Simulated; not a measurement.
# Be3Cd2S: from a guess to a relaxed structure

The task: take a trial cell of Be3Cd2S to zero force and stress, then test the end with a random kick.

Method: DFT PBE, scalar-relativistic, plane waves, PAW.

## 1. The system as given

The structure is trigonal, space group P-3m1 (No. 164). Conventional cell: a = 5.258 Å, b = 5.258 Å, c = 4.703 Å, α = 90.00°, β = 90.00°, γ = 120.00°. Be (site symmetry 2/m) has 2 Cd at 1.98 Å and 4 Be at 2.63 Å and 2 S at 2.63 Å in its first shell of neighbours. Around Cd (site symmetry 3m) lie 3 Be at 1.98 Å. S (site symmetry -3m) is surrounded by 6 Be at 2.63 Å.

As a file:

```
Be Cd S
1.0
     5.25754    0.00000    0.00000
    -2.62877    4.55317    0.00000
     0.00000    0.00000    4.70255
Be Cd S
3 2 1
Direct
  0.50000 0.00000 0.00000
  0.00000 0.50000 0.00000
  0.50000 0.50000 0.00000
  0.33333 0.66667 0.27000
  0.66667 0.33333 0.73000
  0.00000 0.00000 0.00000
```

The cell is invented: random cell by space group and Wyckoff sites (P-3m1, No. 164). Its size is a rough estimate.

## 2. Probe: one point on a coarse mesh

File input.yaml:

```yaml
crystal:
  lattice:
    - [5.25754285, 0.0, 0.0]
    - [-2.62877143, 4.55316567, 0.0]
    - [0.0, 0.0, 4.7025484]
  atoms:
    - { symbol: Be, position: [0.5, 0.0, 0.0] }
    - { symbol: Be, position: [0.0, 0.5, 0.0] }
    - { symbol: Be, position: [0.5, 0.5, 0.0] }
    - { symbol: Cd, position: [0.33333333, 0.66666667, 0.27000266] }
    - { symbol: Cd, position: [0.66666667, 0.33333333, 0.72999734] }
    - { symbol: S, position: [0.0, 0.0, 0.0] }
basis:
  ecutwfc: 420
kpoints:
  mp_grid: { grid: [6, 6, 4] }
hamiltonian:
  xc: pbe
scf:
  occupations: { method: gaussian, width: 0.1 }
  lower_state_search: "off"
output:
  forces: true
  stress: true
  eigenvalues: true
```

The run is started by

```
$ dft run input.yaml --threads 1 --pin off --max-ram 2560MiB --backend cpu --events-out ev --progress --plain --runs-dir out
```

Log, shortened:

```text
[...]
SCF converged after 7 iterations
Free energy (F): -17679.955587 eV
[...]
E sigma→0 (E₀):  -17679.951036 eV
Entropy (-TS):   -0.009103 eV (-1.517 meV/atom)
Fermi energy:    7.719249 eV
[...]
--- Forces (eV/Å), atoms counted from 1 ---
  atom   1  Be    -0.00000000     0.00000000    -0.00000000
  atom   2  Be     0.00000000     0.00000000     0.00000000
  atom   3  Be     0.00000000     0.00000000    -0.00000000
  atom   4  Cd     0.00000000     0.00000000     9.00985631
  atom   5  Cd    -0.00000000    -0.00000000    -9.00985631
  atom   6  S      0.00000000     0.00000000     0.00000000
[...]
--- Stress (GPa, compression-positive) ---
       12.142454       0.000000       0.000000
        0.000000      12.142454       0.000000
        0.000000       0.000000      22.135304
  P = ⅓ Tr σ = 15.4734 GPa (154.734 kbar)
--- Band table (eV; the first three rows and the last of 24) ---
[...]
```

Run time: 4.6 s. Hardware: 1 thread of Arm Neoverse V2, shared host; peak memory 0.38 GiB.

Read-out: pressure 15.5 GPa, largest force 9.01 eV/Å, gap on this mesh none (metal). A cheap, loose relaxation comes first.

## 3. Rough relaxation on the coarse mesh

input.yaml: that of step 2 with these lines changed.

```diff
@@ -25 +25,6 @@
   eigenvalues: true
+relax:
+  adjacent_minimum: "off"
+  f_tol: 0.04
+  max_steps: 70
+  cell: { stress_tol: 0.4 }
```

The run is started by

```
$ dft run input.yaml --threads 1 --pin off --max-ram 2560MiB --backend cpu --events-out ev --progress --plain --runs-dir out
```

Log:

```text
Warning: RAYON_NUM_THREADS=1 ignored (pool sized by the plan → 1); use --threads N
Engine: dft, aarch64-unknown-linux-gnu
Pseudopotentials: kind: paw
Pseudopotential: Be, paw, valence charge 2, recommended cutoff 420 eV (normal), Be.paw
Pseudopotential: Cd, paw, valence charge 20, recommended cutoff 420 eV (normal), Cd.paw
Pseudopotential: S, paw, valence charge 6, recommended cutoff 420 eV (normal), S.paw
Functional definition: PBE
  parameter kappa = 0.804
  parameter beta = 0.06672455060314922
  exchange = pbe_x(kappa = kappa, mu = beta*pi^2/3)
  correlation = pbe_c(beta = beta)
Crystal: 6 atoms, lattice volume = 112.572 Å³
Basis set: ecut = 420 eV, 2169 PW (Γ), exchange–correlation on 72×72×64 points (8 copies of the dense FFT grid, shifted against one another)
Bands: 32, of which v1, the nominal top of the filled ones, is band 26 counted from 1 (25 counted from 0)
Symmetry: 12 space group operations
Space group: P-3m1 (ITA 164), of the structure as read, at distance tolerance 4.8e-5 Å
k-points: 24 of 144
Non-local potential: Be, projectors of the file, l = 0: 2, l = 1: 2, l = 2: 1
Non-local potential: Cd, projectors of the file, l = 0: 3, l = 1: 2, l = 2: 2, l = 3: 1
Non-local potential: S, projectors of the file, l = 0: 2, l = 1: 2, l = 2: 2
PAW form: soft (Blöchl's): semilocal exchange-correlation on the pseudo side does not see the compensation charge
PAW one-centre angular grid: Be, 110 points (default); XC on 64 Gauss nodes
PAW one-centre angular grid: Cd, 590 points (default); XC on 64 Gauss nodes
PAW one-centre angular grid: S, 110 points (default); XC on 64 Gauss nodes
Initial density: superposition of atomic densities (neutral atoms: chi_scale 0, normalization atom), corrected by the library's trained network
Initial wavefunctions: pseudopotential atomic-orbital guess
Functional: x = pbe(κ = 0.804, μ = 0.2195149727645171), c = pbe(β = 0.06672455060314922)
SCF iter   1: F=—  HF=-17679.957829 eV  |F-HF|=—  |Δ(HF+E_count)|=         —  Δρ=3.82e-3  dr2=2.77e-2  ethr=1.77e-3  ⟨swp⟩=7.9  Hψ=3661  notcnv=0
preconditioner: auto → LDOS  [metal: Δε(μ)=0.039 eV  Ē_g=10.207 eV  σ=0.100 eV  W_gap=0.21  n_scr=26 (ndim 8)  ℏωp=21.0 eV  f_vac=0.051  D(μ)=1.79/eV (n_scr^D=8)  β→1.0]
SCF iter   2: F=—  HF=-17679.959860 eV  |F-HF|=—  |Δ(HF+E_count)|=   2.03e-3  Δρ=3.62e-3  dr2=1.66e-2  ethr=5.32e-5  ⟨swp⟩=2.0  Hψ=1494  notcnv=0  defer=24
SCF iter   3: F=—  HF=-17679.955737 eV  |F-HF|=—  |Δ(HF+E_count)|=   4.12e-3  Δρ=1.12e-3  dr2=1.35e-3  ethr=3.19e-5  ⟨swp⟩=2.0  Hψ=1363  notcnv=0  defer=24
SCF iter   4: F=—  HF=-17679.955556 eV  |F-HF|=—  |Δ(HF+E_count)|=   1.81e-4  Δρ=3.63e-4  dr2=2.02e-4  ethr=2.59e-6  ⟨swp⟩=2.1  Hψ=1228  notcnv=0  defer=24
SCF iter   5: F=—  HF=-17679.955520 eV  |F-HF|=—  |Δ(HF+E_count)|=   3.56e-5  Δρ=9.01e-5  dr2=1.05e-5  ethr=3.89e-7  ⟨swp⟩=2.0  Hψ=1153  notcnv=0  defer=24
SCF iter   6: F=—  HF=-17679.955587 eV  |F-HF|=—  |Δ(HF+E_count)|=   6.69e-5  Δρ=2.77e-5  dr2=1.06e-6  ethr=2.02e-8  ⟨swp⟩=2.0  Hψ=1246  notcnv=0  defer=22
SCF iter   7: F=-17679.955587 eV  HF=-17679.955587 eV  |F-HF|=1.96e-8  |Δ(HF+E_count)|=   2.83e-7  Δρ=5.68e-6  dr2=3.54e-8  ethr=1.92e-10  ⟨swp⟩=7.5  Hψ=3585  notcnv=0
SCF 1 converged in 7 iterations: F = -17679.955587 eV  dr2 = 3.54e-8
relax step   1: F+E_penalty+E_count = -17679.95558719 eV  Δ(F+E_penalty+E_count) = +0.000e0 eV  max|allowed force component| = 9.010e0 eV/Å  Δτ_max = 0.0000 Å  P = +15.473 GPa  Ω = 112.572 Å³  (7 SCF iters, dr2 threshold 1.00e-7 eV, accepted)
Crystal: 6 atoms, lattice volume = 112.503 Å³
Basis set: ecut = 420 eV, 2181 PW (Γ), exchange–correlation on 72×72×64 points (8 copies of the dense FFT grid, shifted against one another)
Initial density: handed on by an earlier stage of this run
Initial wavefunctions: those handed on with the density
iter 1 solved again at ethr=5.76e-4 eV; its pass at ethr=3.10e-3 eV (dr2=3.00e-1 eV) is discarded
SCF iter   1: F=—  HF=-17682.980178 eV  |F-HF|=—  |Δ(HF+E_count)|=         —  Δρ=1.49e-2  dr2=2.76e-1  ethr=5.76e-4  ⟨swp⟩=1.0  Hψ=3908  notcnv=0
preconditioner: auto → LDOS  [insulator: Δε(μ)=0.131 eV  Ē_g=10.202 eV  σ=0.100 eV  W_gap=0.60  n_scr=26 (ndim 8)  ℏωp=21.0 eV  f_vac=0.037  D(μ)=1.64/eV (n_scr^D=8)  ε∞_Penn≈5.2  β→1.0]
SCF iter   2: F=—  HF=-17682.976074 eV  |F-HF|=—  |Δ(HF+E_count)|=   4.10e-3  Δρ=1.68e-2  dr2=2.42e-1  ethr=5.31e-4  ⟨swp⟩=2.7  Hψ=1562  notcnv=0
SCF iter   3: F=—  HF=-17682.899351 eV  |F-HF|=—  |Δ(HF+E_count)|=   7.67e-2  Δρ=2.21e-3  dr2=4.74e-3  ethr=4.65e-4  ⟨swp⟩=2.0  Hψ=1441  notcnv=0
SCF iter   4: F=—  HF=-17682.898574 eV  |F-HF|=—  |Δ(HF+E_count)|=   7.77e-4  Δρ=3.46e-4  dr2=1.26e-4  ethr=9.11e-6  ⟨swp⟩=2.0  Hψ=1190  notcnv=0
SCF iter   5: F=—  HF=-17682.898698 eV  |F-HF|=—  |Δ(HF+E_count)|=   1.23e-4  Δρ=8.10e-5  dr2=7.00e-6  ethr=2.42e-7  ⟨swp⟩=2.0  Hψ=1132  notcnv=0
SCF iter   6: F=-17682.898702 eV  HF=-17682.898702 eV  |F-HF|=5.72e-8  |Δ(HF+E_count)|=   3.86e-6  Δρ=1.89e-5  dr2=4.49e-7  ethr=1.15e-9  ⟨swp⟩=7.2  Hψ=3292  notcnv=0
SCF 2 converged in 6 iterations: F = -17682.898702 eV  dr2 = 4.49e-7
relax step   2: F+E_penalty+E_count = -17682.89870161 eV  Δ(F+E_penalty+E_count) = -2.943e0 eV  max|allowed force component| = 6.161e0 eV/Å  Δτ_max = 0.1945 Å  P = +5.731 GPa  Ω = 112.503 Å³  energy of the carried Pulay correction = +1.526e-5 eV  (6 SCF iters, dr2 threshold 6.00e-7 eV, accepted)
Crystal: 6 atoms, lattice volume = 110.998 Å³
Basis set: ecut = 420 eV, 2133 PW (Γ), exchange–correlation on 72×72×64 points (8 copies of the dense FFT grid, shifted against one another)
iter 1 solved again at ethr=3.78e-4 eV; its pass at ethr=3.10e-3 eV (dr2=1.96e-1 eV) is discarded
SCF iter   1: F=—  HF=-17685.027340 eV  |F-HF|=—  |Δ(HF+E_count)|=         —  Δρ=1.28e-2  dr2=1.95e-1  ethr=3.78e-4  ⟨swp⟩=1.0  Hψ=4038  notcnv=0
preconditioner: auto → LDOS  [metal: Δε(μ)=0.057 eV  Ē_g=9.998 eV  σ=0.100 eV  W_gap=0.30  n_scr=20 (ndim 8)  ℏωp=21.1 eV  f_vac=0.030  D(μ)=3.26/eV (n_scr^D=20)  β→1.0]
SCF iter   2: F=—  HF=-17685.024042 eV  |F-HF|=—  |Δ(HF+E_count)|=   3.30e-3  Δρ=1.40e-2  dr2=1.55e-1  ethr=3.75e-4  ⟨swp⟩=2.2  Hψ=1542  notcnv=0
SCF iter   3: F=—  HF=-17684.975352 eV  |F-HF|=—  |Δ(HF+E_count)|=   4.87e-2  Δρ=1.98e-3  dr2=5.52e-3  ethr=2.97e-4  ⟨swp⟩=2.0  Hψ=1493  notcnv=0  defer=2
SCF iter   4: F=—  HF=-17684.974668 eV  |F-HF|=—  |Δ(HF+E_count)|=   6.84e-4  Δρ=5.02e-4  dr2=5.13e-4  ethr=1.06e-5  ⟨swp⟩=2.2  Hψ=1221  notcnv=0  defer=2
SCF iter   5: F=—  HF=-17684.974776 eV  |F-HF|=—  |Δ(HF+E_count)|=   1.08e-4  Δρ=2.29e-4  dr2=5.21e-5  ethr=9.87e-7  ⟨swp⟩=2.0  Hψ=1173  notcnv=0  defer=2
SCF iter   6: F=—  HF=-17684.974767 eV  |F-HF|=—  |Δ(HF+E_count)|=   8.65e-6  Δρ=4.16e-5  dr2=2.55e-6  ethr=1.00e-7  ⟨swp⟩=2.0  Hψ=1171  notcnv=0  defer=2
SCF iter   7: F=-17684.974768 eV  HF=-17684.974768 eV  |F-HF|=4.22e-8  |Δ(HF+E_count)|=   7.67e-7  Δρ=8.00e-6  dr2=7.55e-8  ethr=1.15e-9  ⟨swp⟩=7.1  Hψ=3235  notcnv=0
SCF 3 converged in 7 iterations: F = -17684.974768 eV  dr2 = 7.55e-8
relax step   3: F+E_penalty+E_count = -17684.97476779 eV  Δ(F+E_penalty+E_count) = -2.076e0 eV  max|allowed force component| = 3.915e0 eV/Å  Δτ_max = 0.1946 Å  P = -0.740 GPa  Ω = 110.998 Å³  energy of the carried Pulay correction = +3.491e-4 eV  (7 SCF iters, dr2 threshold 6.00e-7 eV, accepted)
[... 11 lines left out ...]
relax step   4: F+E_penalty+E_count = -17686.43191109 eV  Δ(F+E_penalty+E_count) = -1.457e0 eV  max|allowed force component| = 2.271e0 eV/Å  Δτ_max = 0.1947 Å  P = -3.510 GPa  Ω = 106.420 Å³  energy of the carried Pulay correction = +1.393e-3 eV  (6 SCF iters, dr2 threshold 6.00e-7 eV, accepted)
[... 11 lines left out ...]
relax step   5: F+E_penalty+E_count = -17687.36495739 eV  Δ(F+E_penalty+E_count) = -9.330e-1 eV  max|allowed force component| = 1.081e0 eV/Å  Δτ_max = 0.1948 Å  P = -2.265 GPa  Ω = 98.762 Å³  energy of the carried Pulay correction = +3.241e-3 eV  (6 SCF iters, dr2 threshold 6.00e-7 eV, accepted)
[... 13 lines left out ...]
relax step   6: F+E_penalty+E_count = -17687.70254691 eV  Δ(F+E_penalty+E_count) = -3.376e-1 eV  max|allowed force component| = 4.182e-1 eV/Å  Δτ_max = 0.2000 Å  P = +0.685 GPa  Ω = 91.793 Å³  energy of the carried Pulay correction = +5.043e-3 eV  (8 SCF iters, dr2 threshold 6.00e-7 eV, accepted)
[... 12 lines left out ...]
relax step   7: F+E_penalty+E_count = -17687.75209616 eV  Δ(F+E_penalty+E_count) = -4.955e-2 eV  max|allowed force component| = 1.576e-1 eV/Å  Δτ_max = 0.0705 Å  P = +1.066 GPa  Ω = 90.666 Å³  energy of the carried Pulay correction = +5.346e-3 eV  (7 SCF iters, dr2 threshold 6.00e-7 eV, accepted)
[... 11 lines left out ...]
relax step   8: F+E_penalty+E_count = -17687.76098198 eV  Δ(F+E_penalty+E_count) = -8.886e-3 eV  max|allowed force component| = 6.174e-3 eV/Å  Δτ_max = 0.0312 Å  P = +0.105 GPa  Ω = 91.739 Å³  energy of the carried Pulay correction = +5.058e-3 eV  (6 SCF iters, dr2 threshold 6.00e-7 eV, accepted)
Initial wavefunctions: pseudopotential atomic-orbital guess (no wavefunctions were taken with the density)
iter 1 solved again at ethr=4.40e-7 eV; its pass at ethr=3.10e-3 eV (dr2=2.29e-4 eV) is discarded
SCF iter   1: F=—  HF=-17687.757123 eV  |F-HF|=—  |Δ(HF+E_count)|=         —  Δρ=3.52e-4  dr2=1.80e-5  ethr=4.40e-7  ⟨swp⟩=3.1  Hψ=5144  notcnv=0
preconditioner: auto → LDOS  [metal: Δε(μ)=0.035 eV  Ē_g=10.423 eV  σ=0.100 eV  W_gap=0.19  n_scr=20 (ndim 8)  ℏωp=23.3 eV  f_vac=0.013  D(μ)=3.27/eV (n_scr^D=20)  β→1.0]
SCF iter   2: F=—  HF=-17687.757164 eV  |F-HF|=—  |Δ(HF+E_count)|=   4.14e-5  Δρ=1.71e-4  dr2=1.63e-5  ethr=3.46e-8  ⟨swp⟩=2.0  Hψ=1382  notcnv=0
SCF iter   3: F=—  HF=-17687.757165 eV  |F-HF|=—  |Δ(HF+E_count)|=   6.38e-7  Δρ=7.34e-5  dr2=3.42e-6  ethr=3.14e-8  ⟨swp⟩=2.0  Hψ=1378  notcnv=0
SCF iter   4: F=—  HF=-17687.757163 eV  |F-HF|=—  |Δ(HF+E_count)|=   2.42e-6  Δρ=1.93e-5  dr2=2.42e-7  ethr=6.58e-9  ⟨swp⟩=2.0  Hψ=1008  notcnv=0
SCF iter   5: F=—  HF=-17687.757163 eV  |F-HF|=—  |Δ(HF+E_count)|=   6.87e-8  Δρ=2.66e-6  dr2=4.51e-9  ethr=4.65e-10  ⟨swp⟩=2.7  Hψ=1466  notcnv=0
SCF iter   6: F=-17687.757163 eV  HF=-17687.757163 eV  |F-HF|=1.82e-11  |Δ(HF+E_count)|=   1.38e-9  Δρ=2.05e-7  dr2=2.78e-11  ethr=7.38e-12  ⟨swp⟩=4.1  Hψ=2563  notcnv=0
SCF 9 converged in 6 iterations: F = -17687.757163 eV  dr2 = 2.78e-11
relax step   9: F+E_penalty+E_count = -17687.75716254 eV  Δ(F+E_penalty+E_count) = +3.819e-3 eV  max|allowed force component| = 6.168e-3 eV/Å  Δτ_max = 0.0000 Å  P = +0.083 GPa  Ω = 91.739 Å³  stress off target by 1.23e-1 GPa  SCF on the basis re-selected at this cell (its energy is not comparable with the rows above)  (6 SCF iters)
basis re-selected at this cell: Δ(F+E_penalty+E_count) = +3.819e-3 eV, ΔP = -0.023 GPa vs the last step (what re-selecting the basis moved, of the pressure what is left beyond the Pulay correction that the steps carried, after the strain that the cell walked since its last selection, with what the two solves' SCF thresholds leave and, on support functions, any second-order correction that the steps lacked; it is no measure of the basis error at this ecutwfc). This SCF's stress stands 1.23e-1 GPa from its target on what of the cell is left free (relax.cell.stress_tol is 4.00e-1 GPa) and its largest allowed force component is 6.17e-3 eV/Å (relax.f_tol is 4.00e-2 eV/Å): within both
SCF converged after 6 iterations
Free energy (F): -17687.757163 eV
Harris-Foulkes:  -17687.757163 eV  (|F-HF|=1.82e-11)
Internal energy: -17687.740810 eV  (E = F + TS)
E sigma→0 (E₀):  -17687.748986 eV
Entropy (-TS):   -0.016353 eV (-2.725 meV/atom)
Fermi energy:    10.356057 eV
--- Per-component energies (eV) ---
  E_band       = -904.893429
  E_kinetic    = 1171.629901
  E_local      = -7898.617365  (includes V_loc(G=0)·N_el)
  E_nonlocal   = 103.345011
  E_hartree    = 3695.923531
  E_xc         = -509.174733
  E_vxc        = -592.495382  (∫ρ·V_xc dr)
  E_paw        = -8939.694696  (= ΣΔE_a)
  E_vpaw       = -1080.602205  (= ΣTr[D̂ρ^β])
  E_aug_tail   = 0.000028  (compensation charges beyond the density's cutoff)
  E_ewald      = -5311.152488
  E_smearing   = -0.016353  (= −TS)
  E_closure    = -0.000000  (closes the sum)
  Σ components = -17687.757163   (vs F -17687.757163, Δ=0.00e0)
--- Forces (eV/Å), atoms counted from 1 ---
  atom   1  Be     0.00000000     0.00000000     0.00000000
  atom   2  Be     0.00000000     0.00000000    -0.00000000
  atom   3  Be     0.00000000     0.00000000     0.00000000
  atom   4  Cd    -0.00000000     0.00000000     0.00616807
  atom   5  Cd     0.00000000    -0.00000000    -0.00616807
  atom   6  S      0.00000000     0.00000000     0.00000000
  max |Σ_I F_I| component: 9.25e-18 eV/Å
--- Stress (GPa, compression-positive) ---
        0.062550       0.000000      -0.000000
        0.000000       0.062550      -0.000000
       -0.000000      -0.000000       0.122626
  P = ⅓ Tr σ = 0.0826 GPa (0.826 kbar)
--- Band table (eV; the first three rows and the last of 24) ---
  k-point 0: bands = ["-92.7172", "-92.7090", "-53.7888", "-53.7888", "-53.7473", "-53.7373", "-53.7347", "-53.7347", "-3.3627", "0.8283", "1.0282", "1.0282", "1.1361", "1.1361", "1.3832", "1.4543", "1.4543", "1.6720", "1.6720", "3.3682", "5.1524", "5.1524", "6.1571", "7.7420", "9.6933", "9.6933", "10.7346", "10.8294", "15.3689", "15.3689", "16.3273", "16.5173"]
  k-point 1: bands = ["-92.7172", "-92.7090", "-53.7888", "-53.7888", "-53.7474", "-53.7374", "-53.7347", "-53.7347", "-3.2758", "0.8893", "1.0126", "1.0126", "1.1349", "1.1349", "1.4732", "1.4732", "1.5292", "1.6292", "1.6292", "3.1401", "5.2337", "5.2337", "5.7777", "7.5676", "9.5060", "10.1439", "10.1439", "13.3146", "13.5252", "13.5252", "14.0077", "15.2461"]
  k-point 2: bands = ["-92.7172", "-92.7090", "-53.7889", "-53.7889", "-53.7474", "-53.7374", "-53.7346", "-53.7346", "-3.1833", "0.9477", "0.9972", "0.9972", "1.1337", "1.1337", "1.5070", "1.5070", "1.5725", "1.5725", "1.6881", "2.9011", "5.3164", "5.3164", "5.5096", "7.3644", "9.0158", "11.1214", "11.1214", "11.8894", "11.8894", "13.0817", "14.5270", "14.5270"]
  k-point 23: bands = ["-92.7131", "-92.7131", "-53.7936", "-53.7618", "-53.7618", "-53.7424", "-53.7424", "-53.7299", "-3.0466", "0.6264", "1.0156", "1.0164", "1.0164", "1.1372", "1.1372", "1.6127", "1.6127", "1.7570", "2.2028", "3.8577", "3.8577", "5.8108", "5.8108", "6.2358", "8.4615", "8.4615", "11.6061", "12.0487", "15.3346", "15.3346", "16.6855", "16.6855"]
--- Relaxed structure (8 steps of the walk, 8 accepted, 1 SCFs on fresh bases) ---
  F+E_penalty+E_count = -17687.75716254 eV   max|allowed force component| = 6.168e-3 eV/Å   (the final SCF, on the basis selected at the relaxed cell)
  cell:  # Å, volume = 91.7392 Å³
    - [4.842366510288496, 2.6587909514547753e-9, -2.3016389050286827e-17]
    - [-2.421183257446829, 4.193612411015442, -2.3016389050286842e-17]
    - [-2.0586742986667315e-17, -3.5657284860484185e-17, 4.51761138705036]
  atoms:
    - { symbol: Be, position: [0.5, -5.169878828949577e-26, 1.967413783246329e-18] }
    - { symbol: Be, position: [-4.931543161313269e-36, 0.49999999999999994, 1.9674137832463266e-18] }
    - { symbol: Be, position: [0.5, 0.5, 1.9674137832463293e-18] }
    - { symbol: Cd, position: [0.3333333333333333, 0.6666666666666665, 0.4997262089661629] }
    - { symbol: Cd, position: [0.6666666666666666, 0.33333333333333326, 0.5002737910338372] }
    - { symbol: S, position: [1.9465006738378967e-34, 1.7154473280527871e-34, 1.9674137832463285e-18] }
```

It took 44 s on 1 thread of Arm Neoverse V2, shared host; peak memory 0.39 GiB.

Step by step:

```csv
step,E - E(step 1) (eV/cell),largest force component (eV/Å),pressure (GPa),volume (Å³)
1,0.0000,9.0099,15.47,112.57
2,-2.9431,6.1605,5.73,112.50
3,-5.0192,3.9154,-0.74,111.00
4,-6.4763,2.2709,-3.51,106.42
5,-7.4094,1.0812,-2.26,98.76
6,-7.7470,0.4182,0.69,91.79
7,-7.7965,0.1576,1.07,90.67
8,-7.8054,0.0062,0.11,91.74
9,-7.8016,0.0062,0.08,91.74
```

Step 1 is the start. Step 9 repeats the geometry before it on a plane-wave basis chosen anew for that cell, so its energy need not be comparable with the rows above.

|  | before | after | change |
| --- | --- | --- | --- |
| a (Å) | 5.258 | 4.842 | -7.9 % |
| b (Å) | 5.258 | 4.842 | -7.9 % |
| c (Å) | 4.703 | 4.518 | -3.9 % |
| volume (Å³/atom) | 18.76 | 15.29 | -18.5 % |
| shortest distance (Å) | 1.979 | 2.421 | +22.4 % |
| space group (0.01 Å) | P-3m1 | P6/mmm | changed |

Forces and stress were held to the start's 12 operations: a distortion of lower symmetry was not tested.

[end of part 1 of 3]
